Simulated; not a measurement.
**K2AsOs3: one candidate structure**

Where does K2AsOs3 go from the start given, LaAl3Pd2 type (P6/mmm, No. 191)?

Program: an electronic-structure code. Level of theory: DFT PBE, scalar-relativistic, plane waves, PAW. These are calculated values, not measurements.

### Step 1. The structure to begin with

The structure is hexagonal, space group P6/mmm (No. 191). The conventional cell has a = 5.866 Å, b = 5.866 Å, c = 4.501 Å, α = 90.00°, β = 90.00°, γ = 120.00°. Around K (site symmetry -6m2) lie 6 Os at 2.82 Å and 3 As at 3.39 Å and 3 K at 3.39 Å. As (site symmetry 6/mmm) has 6 K at 3.39 Å and 12 Os at 3.70 Å in its first shell of neighbours. Os (site symmetry mmm) is surrounded by 4 K at 2.82 Å and 4 Os at 2.93 Å and 4 As at 3.70 Å.

Coordinates:

```
CELL_PARAMETERS angstrom
5.86586 0.00000 0.00000
-2.93293 5.07999 0.00000
0.00000 0.00000 4.50116
ATOMIC_POSITIONS crystal
K 0.33333 0.66667 0.00000
K 0.66667 0.33333 0.00000
As 0.00000 0.00000 0.00000
Os 0.50000 0.00000 0.50000
Os 0.50000 0.50000 0.50000
Os 0.00000 0.50000 0.50000
```

### Step 2. A first look at the start

The input, input.yaml:

```yaml
crystal:
  lattice:
    - [5.8658647169, 0.0, 0.0]
    - [-2.9329323584, 5.0799878601, 0.0]
    - [0.0, 0.0, 4.5011630448]
  atoms:
    - { symbol: K, position: [0.3333333333, 0.6666666667, 0.0] }
    - { symbol: K, position: [0.6666666667, 0.3333333333, 0.0] }
    - { symbol: As, position: [0.0, 0.0, 0.0] }
    - { symbol: Os, position: [0.5, 0.0, 0.5] }
    - { symbol: Os, position: [0.5, 0.5, 0.5] }
    - { symbol: Os, position: [0.0, 0.5, 0.5] }
basis:
  ecutwfc: 420
kpoints:
  mp_grid: { grid: [6, 6, 4] }
hamiltonian:
  xc: pbe
scf:
  occupations: { method: gaussian, width: 0.1 }
  lower_state_search: "off"
output:
  forces: true
  stress: true
  eigenvalues: true
```

Started as:

```
$ dft run input.yaml --threads 1 --pin off --max-ram 2560MiB --backend cpu --events-out ev --progress --plain --runs-dir out
```

Standard output, shortened:

```text
[...]
SCF converged after 9 iterations
Free energy (F): -42070.372771 eV
[...]
E sigma→0 (E₀):  -42070.360624 eV
Entropy (-TS):   -0.024294 eV (-4.049 meV/atom)
Fermi energy:    11.143468 eV
[...]
--- Forces (eV/Å), atoms counted from 1 ---
  atom   1  K      0.00000000     0.00000000     0.00000000
  atom   2  K     -0.00000000     0.00000000     0.00000000
  atom   3  As     0.00000000     0.00000000     0.00000000
  atom   4  Os     0.00000000     0.00000000     0.00000000
  atom   5  Os     0.00000000     0.00000000     0.00000000
  atom   6  Os     0.00000000     0.00000000     0.00000000
[...]
--- Stress (GPa, compression-positive) ---
      -16.663518      -0.000000       0.000000
       -0.000000     -16.663518       0.000000
        0.000000       0.000000      26.679245
  P = ⅓ Tr σ = -2.2159 GPa (-22.159 kbar)
--- Band table (eV; the first three rows and the last of 21) ---
[...]
```

Wall time 7 s (1 thread of Arm Neoverse V2, shared host); peak memory 0.43 GiB.

From the probe: pressure -2.2 GPa, largest force 0.00 eV/Å, gap on this mesh none (metal). By this gap the next run takes a mesh of 6×6×8.

(Continued in part 2 of 3.)
